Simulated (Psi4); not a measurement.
# B2PLYP/def2-TZVPP (core potential, density fitting for correlation) run of SnF2 (SMILES [F][Sn][F])

Aim: the vertical singlet–triplet gap of SnF2 at B2PLYP/def2-TZVPP (core potential, density fitting for correlation), from 2 runs. 

The results are computed with Psi4 1.11.

### Step 1. The molecule

SnF2 has 3 atoms, charge 0, and is taken as a singlet. SMILES: `[F][Sn][F]`. The shape comes from GFN2-xTB, which is rough for such elements, and wasn't checked as a minimum.

Bond lengths: Sn1–F2 2.077 Å, Sn1–F3 2.076 Å. Angles: F2–Sn1–F3 102.6°.

### Step 2. The energy at B2PLYP/def2-TZVPP (core potential, density fitting for correlation)

job.json reads:

```json
{
 "schema_name": "qcschema_input",
 "schema_version": 1,
 "molecule": {
  "schema_name": "qcschema_molecule",
  "schema_version": 2,
  "symbols": ["Sn", "F", "F"],
  "geometry": [0.00999665, -0.01428633, -1.63489656, 3.05816268, -0.04011889, 0.83726206, -3.06817823, 0.05440522, 0.7976345],
  "molecular_charge": 0,
  "molecular_multiplicity": 1,
  "fix_symmetry": "c1"
 },
 "driver": "energy",
 "model": {
  "method": "b2plyp",
  "basis": "def2-TZVPP"
 },
 "keywords": {
  "puream": true,
  "e_convergence": 1e-09,
  "d_convergence": 1e-08,
  "scf_type": "pk",
  "dft_radial_points": 99,
  "dft_spherical_points": 590,
  "num_frozen_docc": 6
 }
}
```

Started as:

```bash
$ psi4 --qcschema job.json -n 1 --memory 1600MB
```

stdout:

```text
[...]
    !!!  WARNING: ECP capability is in beta. Please check occupations closely.  !!!
[...]
  Running in c1 symmetry.
[...]
  Nuclear repulsion =  114.128845446963709
[...]
  Multiplicity = 1
[...]
  Nalpha       = 20
  Nbeta        = 20
[...]
    Number of basis functions: 112
[...]
 WARNING: Atomic UHF is not converging! Try casting from a smaller basis or call Rob at CCMST.
   -------------------------
[...]
   @RKS iter   1:  -413.39608169332638   -1.71734e+00   6.60996e-03 ADIIS/DIIS
[...]
   @RKS iter  11:  -413.58756155259880   -1.06979e-10   9.72561e-09 DIIS
[...]
    Orbital Energies [Eh]
    ---------------------
    Doubly Occupied:
       1A    -25.288843     2A    -25.288749     3A     -5.482136
       4A     -3.763614     5A     -3.755535     6A     -3.754936
       7A     -1.271406     8A     -1.266003     9A     -1.210173
      10A     -1.209421    11A     -1.205636    12A     -1.199866
      13A     -1.183639    14A     -0.567421    15A     -0.477657
      16A     -0.458868    17A     -0.457048    18A     -0.446954
      19A     -0.443638    20A     -0.372344
[...]
  @RKS Final Energy:  -413.58756155259880
   => Energetics <=
    Nuclear Repulsion Energy =            114.1288454469637088
    One-Electron Energy =                -883.8886350601094364
    Two-Electron Energy =                 374.9000690996472258
    DFT Exchange-Correlation Energy =     -18.7278410391003121
    Empirical Dispersion Energy =           0.0000000000000000
    VV10 Nonlocal Energy =                  0.0000000000000000
    Total Energy =                       -413.5875615525987996
[...]
 Multipole Moments:
 ------------------------------------------------------------------------------------
     Multipole            Electronic (a.u.)      Nuclear  (a.u.)        Total (a.u.)
 ------------------------------------------------------------------------------------
 L = 1.  Multiply by 2.5417464519 to convert [e a0] to [Debye]
 Dipole X            :         -0.1394293            0.1284166           -0.0110126
 Dipole Y            :        -22.4011455           20.5376904           -1.8634551
 Dipole Z            :          0.0000000           -0.0000000            0.0000000
 Magnitude           :                                                    1.8634876
[...]
```

The result, in JSON:

```text
{
 "driver": "energy",
 "model": {
  "method": "b2plyp",
  "basis": "def2-TZVPP"
 },
 "success": true,
 "return_result": -413.8517784005435,
 "properties": {
  "calcinfo_nbasis": 112,
  "calcinfo_nmo": 112,
  "calcinfo_nalpha": 20,
  "calcinfo_nbeta": 20,
  "calcinfo_natom": 3,
  "nuclear_repulsion_energy": 114.12884544696371,
  "return_energy": -413.8517784005435,
  "scf_one_electron_energy": -883.8886350601094,
  "scf_two_electron_energy": 374.9000690996472,
  "scf_xc_energy": -18.727841039100312,
  "scf_dipole_moment": [-0.011012614317838398, -1.8634550551265079, 2.3690085991482816e-08],
  "scf_total_energy": -413.5875615525988,
  "scf_iterations": 11
 }
}
```

Wall time 17 s (1 thread of Intel Xeon Platinum 8259CL at 2.50GHz (Skylake/Cascade Lake), shared host); peak memory 0.61 GiB.

### Step 3. The triplet, same level

f2sn.inp reads:

```
memory 1.6 GB

molecule m {
  0 3
  Sn
  F 1 2.076881
  F 1 2.076445 2 102.64379
  units angstrom
  symmetry c1
  no_reorient
  no_com
}

set reference uks
set puream true
set e_convergence 1e-09
set d_convergence 1e-08
set scf_type pk
set dft_radial_points 99
set dft_spherical_points 590
set num_frozen_docc 6
set maxiter 200

energy("b2plyp/def2-TZVPP")
```

Started as:

```bash
$ psi4 f2sn.inp f2sn.out -n 1
```

f2sn.out:

```text
[...]
    !!!  WARNING: ECP capability is in beta. Please check occupations closely.  !!!
[...]
  Running in c1 symmetry.
[...]
  Nuclear repulsion =  114.128835826966622
[...]
  Multiplicity = 3
[...]
  Nalpha       = 21
  Nbeta        = 19
[...]
    Number of basis functions: 112
[...]
 WARNING: Atomic UHF is not converging! Try casting from a smaller basis or call Rob at CCMST.
   -------------------------
[...]
   @UKS iter   1:  -413.29670287891287   -1.62807e+00   5.97802e-03 ADIIS/DIIS
[...]
   @UKS iter  15:  -413.46176320214647   -3.12639e-12   6.93612e-09 DIIS
[...]
   @S^2 Observed:                2.018833404E+00
[...]
    Orbital Energies [Eh]
    ---------------------
    Alpha Occupied:
       1A    -25.340172     2A    -25.340161     3A     -5.493187
       4A     -3.771229     5A     -3.768502     6A     -3.767452
       7A     -1.316679     8A     -1.312666     9A     -1.220609
      10A     -1.218670    11A     -1.215723    12A     -1.211325
      13A     -1.208411    14A     -0.614713    15A     -0.537606
      16A     -0.502933    17A     -0.499408    18A     -0.494747
      19A     -0.485309    20A     -0.437601    21A     -0.243341
    Alpha Virtual:
      22A     -0.026602    23A     -0.022402    24A      0.113287
      25A      0.126539    26A      0.148773    27A      0.200095
[...]
  @UKS Final Energy:  -413.46176320214647
   => Energetics <=
    Nuclear Repulsion Energy =            114.1288358269666219
    One-Electron Energy =                -882.9292095252544641
    Two-Electron Energy =                 374.0367197171155453
    DFT Exchange-Correlation Energy =     -18.6981092209742563
    Empirical Dispersion Energy =           0.0000000000000000
    VV10 Nonlocal Energy =                  0.0000000000000000
    Total Energy =                       -413.4617632021464715
[...]
 Multipole Moments:
 ------------------------------------------------------------------------------------
     Multipole            Electronic (a.u.)      Nuclear  (a.u.)        Total (a.u.)
 ------------------------------------------------------------------------------------
 L = 1.  Multiply by 2.5417464519 to convert [e a0] to [Debye]
 Dipole X            :         17.3243806          -16.0317746            1.2926060
 Dipole Y            :         13.8724188          -12.8372679            1.0351510
 Dipole Z            :         -0.0000000            0.0000000           -0.0000000
 Magnitude           :                                                    1.6560096
[...]
```

Run time: 28 s. Hardware: 1 thread of Intel Xeon Platinum 8259CL at 2.50GHz (Skylake/Cascade Lake), shared host; peak memory 0.62 GiB.

### Step 4. What came out

At B2PLYP/def2-TZVPP (core potential, density fitting for correlation), 6 core orbitals frozen:

| quantity | value |
| --- | --- |
| singlet: total energy | -413.85178 Eh |
| singlet: HOMO energy (SCF part's orbitals) | -10.13 eV |
| singlet: LUMO energy (SCF part's orbitals) | -2.33 eV |
| singlet: HOMO–LUMO gap (SCF part's orbitals) | 7.80 eV |
| triplet: total energy | -413.71667 Eh |
| triplet: HOMO energy (SCF part's orbitals) (highest over α and β) | -6.62 eV |
| triplet: LUMO energy (SCF part's orbitals) (lowest over α and β) | -5.62 eV |
| triplet: ⟨S²⟩ | 2.019 |
| vertical energy of the triplet above the singlet | 3.677 eV |

At this shape the triplet lies 3.68 eV (85 kcal/mol) above the singlet.
